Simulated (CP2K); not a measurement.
# C2H5BSSi (SMILES C#CBS[SiH3]): a chain of runs, part 2 of 2

CP2K 2026.2. Earlier steps stand in the parts before.

## Step 3: Vibrational wavenumbers at PM6 (run 2)

Input file calc.inp:

```
&FORCE_EVAL
  METHOD Quickstep
  &DFT
    CHARGE 0
    MULTIPLICITY 1
    # Quickstep
    &QS
      METHOD PM6
      EPS_DEFAULT 1.0E-10
      &SE
        &COULOMB
          CUTOFF [angstrom] 50
          RC_RANGE [angstrom] 0
        &END
        &EXCHANGE
          CUTOFF [angstrom] 50
          RC_RANGE [angstrom] 0
        &END
      &END
    &END
    # isolated system
    &POISSON
      PERIODIC NONE
      POISSON_SOLVER ANALYTIC
    &END
    # self-consistent field
    &SCF
      SCF_GUESS ATOMIC
      EPS_SCF 1.0E-08
      MAX_SCF 150
      ADDED_MOS 8
      &DIAGONALIZATION
        ALGORITHM STANDARD
      &END
      &MIXING
        METHOD DIRECT_P_MIXING
        ALPHA 0.4
      &END
    &END
    # extra output
    &PRINT
      &MOMENTS
        PERIODIC F
        REFERENCE COM
        MAX_MOMENT 1
      &END
      &MULLIKEN OFF
      &END
      &HIRSHFELD OFF
      &END
    &END
  &END
  &SUBSYS
    &CELL
      ABC [angstrom] 10.4 12.1 15.2
      PERIODIC NONE
    &END
    &COORD
      C      5.199979     7.521296    10.281810
      C      5.118943     6.729159     9.374824
      B      5.018419     5.736286     8.252882
      S      4.968742     6.516089     6.655408
      Si     4.822311     4.985513     5.128100
      H      5.269748     8.199879    11.059967
      H      4.978711     4.567366     8.437397
      H      3.586484     4.191120     5.295052
      H      4.789630     5.739073     3.853712
      H      5.993732     4.084697     5.171070
    &END
    &TOPOLOGY
      &CENTER_COORDINATES
      &END
    &END
  &END
&END

# normal modes by finite differences
&VIBRATIONAL_ANALYSIS
  DX 0.005
  INTENSITIES T
  NPROC_REP 1
  &PRINT
    &PROGRAM_RUN_INFO ON
    &END
  &END
&END

&GLOBAL
  PROJECT_NAME calc
  RUN_TYPE VIBRATIONAL_ANALYSIS
  PRINT_LEVEL LOW
&END
```

Started as:

```console
$ OMP_NUM_THREADS=1 cp2k.psmp calc.inp > calc.out
```

Standard output:

```text
CP2K| version string:                                       CP2K version 2026.2
 CP2K| Input file name                                                  calc.inp

 GLOBAL| Basis set file name                                           BASIS_SET
 GLOBAL| Potential file name                                           POTENTIAL
 GLOBAL| Coordinate file name                                      __STD_INPUT__
 GLOBAL| Method name                                                        CP2K
 GLOBAL| Project name                                                       calc
 GLOBAL| Run type                                           VIBRATIONAL_ANALYSIS
 GLOBAL| FFT library                                                       FFTW3
 GLOBAL| Diagonalization library                                       ScaLAPACK
 GLOBAL| Global print level                                                  LOW
 GLOBAL| Total number of message passing processes                             1
 GLOBAL| Number of threads for this process                                    1
 GLOBAL| CPU model name                                                  UNKNOWN

 GENERATE|  Preliminary Number of Bonds generated:                             0
 GENERATE|  Achieved consistency in connectivity generation.

                                   2008 - 2015

 SEMIEMPIRICAL|                             Coulomb Integral cutoff/taper values
 SEMIEMPIRICAL| Cutoff [a.u.]                                             94.486
 SEMIEMPIRICAL| Taper  [a.u.]                                             94.486
 SEMIEMPIRICAL| Range  [a.u.]                                              0.000

 SEMIEMPIRICAL|                            Exchange Integral cutoff/taper values
 SEMIEMPIRICAL| Cutoff [a.u.]                                             94.486
 SEMIEMPIRICAL| Taper  [a.u.]                                             94.486
 SEMIEMPIRICAL| Range  [a.u.]                                              0.000

 TOTAL NUMBERS AND MAXIMUM NUMBERS

  Total number of            - Atomic kinds:                                   5
                             - Atoms:                                         10
                             - Shell sets:                                    17
                             - Shells:                                        17
                             - Primitive Cartesian functions:                102
                             - Cartesian basis functions:                     37
                             - Spherical basis functions:                     35

  Maximum angular momentum of the orbital basis functions:                     2

 SCF PARAMETERS         Density guess:                                    ATOMIC
                        --------------------------------------------------------
                        max_scf:                                             150
                        max_scf_history:                                       0
                        max_diis:                                              4
                        --------------------------------------------------------
                        eps_scf:                                        1.00E-08
                        eps_scf_history:                                0.00E+00
                        eps_diis:                                       1.00E-01
                        eps_eigval:                                     1.00E-05
                        --------------------------------------------------------
                        level_shift [a.u.]:                             0.000000
                        added MOs                                         8    0
                        --------------------------------------------------------
                        Mixing method:                           DIRECT_P_MIXING
                        --------------------------------------------------------
                        No outer SCF

 *******************************************************************************
 *******************************************************************************
 **                                                                           **
 **  #  #   #    #                  #     #                      ##           **
 **  #  #        ###   # ##   ###  ####         ##   # #    ###   #           **
 **  #  #   #    #  #  ##    #  #   #     #    #  #  ## #  #  #   #           **
 **   ##    #    #  #  #     # ##   #     #    #  #  #  #  # ##   #           **
 **   ##    #    ###   #      # #    ##   #     ##   #  #   # #  ###          **
 **                                                                           **
 **   ##               ##                 #                                   **
 **  #  #  # #    ###   #    #  #   ###         ###                           **
 **  #  #  ## #  #  #   #    #  #  ##     #    ##                             **
 **                           ##                                              **
 **                                       2008 - 2015                         **
 *******************************************************************************
 *******************************************************************************

  (   0 :    0,   0)

[... 9 lines left out ...]
  Dipole moment [Debye]
[... 12 lines left out ...]
 VIB|                                     Total energy:         -22.591571063652
[... 16 lines left out ...]
  Dipole moment [Debye]
[... 12 lines left out ...]
 VIB|                                     Total energy:         -22.591570182069
[... 16 lines left out ...]
  Dipole moment [Debye]
[... 12 lines left out ...]
 VIB|                                     Total energy:         -22.591577111094
[... 16 lines left out ...]
  Dipole moment [Debye]
[... 12 lines left out ...]
 VIB|                                     Total energy:         -22.591578598215
[... 16 lines left out ...]
  Dipole moment [Debye]
[... 12 lines left out ...]
 VIB|                                     Total energy:         -22.591578680527
[... 16 lines left out ...]
  Dipole moment [Debye]
[... 12 lines left out ...]
 VIB|                                     Total energy:         -22.591579517064
[... 16 lines left out ...]
  Dipole moment [Debye]
[... 12 lines left out ...]
 VIB|                                     Total energy:         -22.591581271747
[... 16 lines left out ...]
  Dipole moment [Debye]
[... 12 lines left out ...]
 VIB|                                     Total energy:         -22.591581441813
[... 16 lines left out ...]
  Dipole moment [Debye]
[... 12 lines left out ...]
 VIB|                                     Total energy:         -22.591580280560
[... 16 lines left out ...]
  Dipole moment [Debye]
[... 12 lines left out ...]
 VIB|                                     Total energy:         -22.591581405241
[... 16 lines left out ...]
  Dipole moment [Debye]
[... 12 lines left out ...]
 VIB|                                     Total energy:         -22.591570749400
[... 16 lines left out ...]
  Dipole moment [Debye]
[... 12 lines left out ...]
 VIB|                                     Total energy:         -22.591570560787
[... 16 lines left out ...]
  Dipole moment [Debye]
[... 12 lines left out ...]
 VIB|                                     Total energy:         -22.591576774231
[... 16 lines left out ...]
  Dipole moment [Debye]
[... 12 lines left out ...]
 VIB|                                     Total energy:         -22.591578805496
[... 16 lines left out ...]
  Dipole moment [Debye]
[... 12 lines left out ...]
 VIB|                                     Total energy:         -22.591578603172
[... 16 lines left out ...]
  Dipole moment [Debye]
[... 12 lines left out ...]
 VIB|                                     Total energy:         -22.591579686401
[... 16 lines left out ...]
  Dipole moment [Debye]
[... 12 lines left out ...]
 VIB|                                     Total energy:         -22.591581231599
[... 16 lines left out ...]
  Dipole moment [Debye]
[... 12 lines left out ...]
 VIB|                                     Total energy:         -22.591581532864
[... 16 lines left out ...]
  Dipole moment [Debye]
[... 12 lines left out ...]
 VIB|                                     Total energy:         -22.591579999222
[... 16 lines left out ...]
  Dipole moment [Debye]
[... 12 lines left out ...]
 VIB|                                     Total energy:         -22.591581610198
[... 62 lines left out ...]
 VIB| Hessian in cartesian coordinates (mass weighted)
[... 119 lines left out ...]
 VIB|                         4                    5                    6
 VIB|Frequency (cm^-1)  1.6574207991E+02    3.1637421744E+02    3.9761812317E+02
 VIB|IR int (KM/Mole)   1.1904384255E+00    1.0442392355E+01    7.5402596229E+00
 VIB|Red.Masses (a.u.)  5.5088549190E+00    2.9311200613E+00    6.4869320985E+00
 VIB|Frc consts (a.u.)  5.7268835053E-03    1.1102664605E-02    3.8811742284E-02
  ATOM  EL               X     Y     Z       X     Y     Z       X     Y     Z
     1  C               0.02 -0.03  0.36    0.16 -0.01 -0.01    0.01  0.20  0.01
     2  C               0.02  0.26  0.11   -0.38  0.02  0.02    0.01 -0.33  0.47
     3  B               0.02  0.25  0.10    0.08 -0.00 -0.00    0.01  0.07  0.06
[... 6 lines of this table left out ...]
    10  H              -0.02 -0.06 -0.27   -0.03 -0.04 -0.05   -0.00 -0.10 -0.05

 VIB|                         7                    8                    9
 VIB|Frequency (cm^-1)  4.9386035869E+02    5.2667306851E+02    5.4529460674E+02
 VIB|IR int (KM/Mole)   7.8257420134E+01    2.1520486297E+01    3.1155348262E+01
 VIB|Red.Masses (a.u.)  4.1009780230E+00    1.1126565567E+00    1.4033320536E+00
 VIB|Frc consts (a.u.)  3.7851859709E-02    1.1679783666E-02    1.5791169475E-02
  ATOM  EL               X     Y     Z       X     Y     Z       X     Y     Z
     1  C               0.00  0.05 -0.00    0.00 -0.00 -0.00   -0.00 -0.02 -0.02
     2  C               0.00 -0.11  0.13   -0.01  0.00  0.00   -0.00  0.01 -0.03
     3  B               0.00  0.08 -0.04    0.01 -0.00 -0.00   -0.00  0.02 -0.03
[... 6 lines of this table left out ...]
    10  H              -0.03  0.04 -0.20    0.26  0.42  0.49   -0.04 -0.14 -0.44

 VIB|                        10                   11                   12
 VIB|Frequency (cm^-1)  7.4965195115E+02    7.8804762314E+02    8.3902358876E+02
 VIB|IR int (KM/Mole)   1.7447052503E+01    2.4672359677E+02    1.1096048567E+02
 VIB|Red.Masses (a.u.)  1.6753047132E+00    4.4610109728E+00    1.2874229657E+00
 VIB|Frc consts (a.u.)  3.5629079856E-02    1.0484063997E-01    3.4297387392E-02
  ATOM  EL               X     Y     Z       X     Y     Z       X     Y     Z
     1  C              -0.03  0.00  0.00   -0.01  0.01 -0.12    0.00  0.11 -0.08
     2  C               0.10 -0.00 -0.01   -0.00 -0.12  0.02    0.00 -0.03  0.03
     3  B              -0.23  0.01  0.01    0.00  0.38 -0.28   -0.00 -0.05  0.04
[... 6 lines of this table left out ...]
    10  H               0.01  0.02  0.01    0.13  0.17  0.23   -0.03 -0.04 -0.06

 VIB|                        13                   14                   15
 VIB|Frequency (cm^-1)  8.7757725197E+02    8.8489535887E+02    8.8590308485E+02
 VIB|IR int (KM/Mole)   4.0718976532E+01    7.3563586003E+01    4.6305053651E+02
 VIB|Red.Masses (a.u.)  1.2612696773E+00    1.0505003900E+00    1.1067513196E+00
 VIB|Frc consts (a.u.)  3.6759543890E-02    3.1129453576E-02    3.2871076060E-02
  ATOM  EL               X     Y     Z       X     Y     Z       X     Y     Z
     1  C              -0.14  0.01  0.01   -0.01 -0.00  0.00    0.00 -0.01 -0.00
     2  C               0.05 -0.00 -0.00   -0.00 -0.00 -0.00   -0.00 -0.00 -0.00
     3  B               0.03 -0.00 -0.00    0.01  0.00 -0.00    0.00  0.03 -0.01
[... 6 lines of this table left out ...]
    10  H              -0.01 -0.01  0.02    0.11  0.17 -0.43   -0.06 -0.08 -0.50

 VIB|                        16                   17                   18
 VIB|Frequency (cm^-1)  8.9994676741E+02    9.3349921690E+02    1.1440716459E+03
 VIB|IR int (KM/Mole)   1.2165031638E+02    4.4201408669E+01    3.5625645631E+02
 VIB|Red.Masses (a.u.)  1.0578951772E+00    1.1865021253E+00    6.4898929931E+00
 VIB|Frc consts (a.u.)  3.2424084664E-02    3.9128020853E-02    3.2146628084E-01
  ATOM  EL               X     Y     Z       X     Y     Z       X     Y     Z
     1  C              -0.00  0.00 -0.00    0.00  0.04  0.05    0.02  0.19  0.21
     2  C              -0.00 -0.01  0.00    0.00  0.07 -0.00    0.01  0.09  0.14
     3  B              -0.00 -0.02  0.01   -0.00 -0.08  0.01   -0.04 -0.29 -0.59
[... 6 lines of this table left out ...]
    10  H               0.43  0.52 -0.14    0.08  0.09  0.02   -0.04 -0.04 -0.05

 VIB|                        19                   20                   21
 VIB|Frequency (cm^-1)  2.0864904730E+03    2.1166782500E+03    2.1174897536E+03
 VIB|IR int (KM/Mole)   3.0563623021E+00    3.9987842771E-01    1.0398845618E+00
 VIB|Red.Masses (a.u.)  1.0196738984E+00    1.0531678708E+00    1.0524656361E+00
 VIB|Frc consts (a.u.)  1.6799082361E-01    1.7856598790E-01    1.7858377722E-01
  ATOM  EL               X     Y     Z       X     Y     Z       X     Y     Z
     1  C              -0.00 -0.00 -0.00    0.00  0.00  0.00    0.00  0.00  0.00
     2  C               0.00  0.00  0.00   -0.00  0.00 -0.00    0.00 -0.00  0.00
     3  B               0.00 -0.00  0.00   -0.00 -0.00  0.00   -0.00  0.00  0.00
[... 6 lines of this table left out ...]
    10  H              -0.43  0.33 -0.02   -0.28  0.21 -0.00    0.60 -0.47  0.02

 VIB|                        22                   23                   24
 VIB|Frequency (cm^-1)  2.3374477062E+03    2.8799802152E+03    2.9019944311E+03
 VIB|IR int (KM/Mole)   2.0007704725E+02    1.7097178454E+02    6.0553614393E+00
 VIB|Red.Masses (a.u.)  4.1811057417E+00    1.2626041628E+00    1.0919608067E+00
 VIB|Frc consts (a.u.)  8.6450279773E-01    3.9631240849E-01    3.4800993704E-01
  ATOM  EL               X     Y     Z       X     Y     Z       X     Y     Z
     1  C               0.02  0.20  0.23    0.01  0.09  0.10    0.00  0.00  0.00
     2  C              -0.03 -0.29 -0.33   -0.00 -0.04 -0.05   -0.00 -0.00 -0.00
     3  B               0.00  0.04  0.05    0.00  0.00  0.00    0.00  0.09 -0.01
[... 6 lines of this table left out ...]
    10  H              -0.00  0.00  0.00   -0.00 -0.00 -0.00   -0.00  0.00  0.00

 MEMORY| Estimated peak process memory [MiB]                                 146

 -------------------------------------------------------------------------------
 -                                                                             -
 -                                T I M I N G                                  -
 -                                                                             -
 -------------------------------------------------------------------------------
 SUBROUTINE                       CALLS  ASD         SELF TIME        TOTAL TIME
                                MAXIMUM       AVERAGE  MAXIMUM  AVERAGE  MAXIMUM
 CP2K                                 1  1.0    0.002    0.002    4.953    4.953
 vb_anal                              1  2.0    4.932    4.932    4.946    4.946
 -------------------------------------------------------------------------------

 -------------------------------------------------------------------------------
```

Wall time 5.4 s (1 thread of Arm Neoverse V1, shared host).

## Step 4: Outcome

This closing draws on all 2 parts.

| quantity | value |
| --- | --- |
| run 1, PM6: total energy at the end | -22.59158 Eh |
| run 1, PM6: dipole moment | 1.67 D |
| run 1, PM6: heat of formation | 27.2 kcal/mol |
| run 2, PM6: lowest harmonic wavenumber | 57 cm⁻¹ |
| run 2, PM6: highest harmonic wavenumber | 2902 cm⁻¹ |
| run 2, PM6: zero-point energy | 150.1 kJ/mol |

The optimisation (run 1, PM6) took 50 steps. All 24 modes (run 2, PM6) are real, so the shape is a minimum at this level.
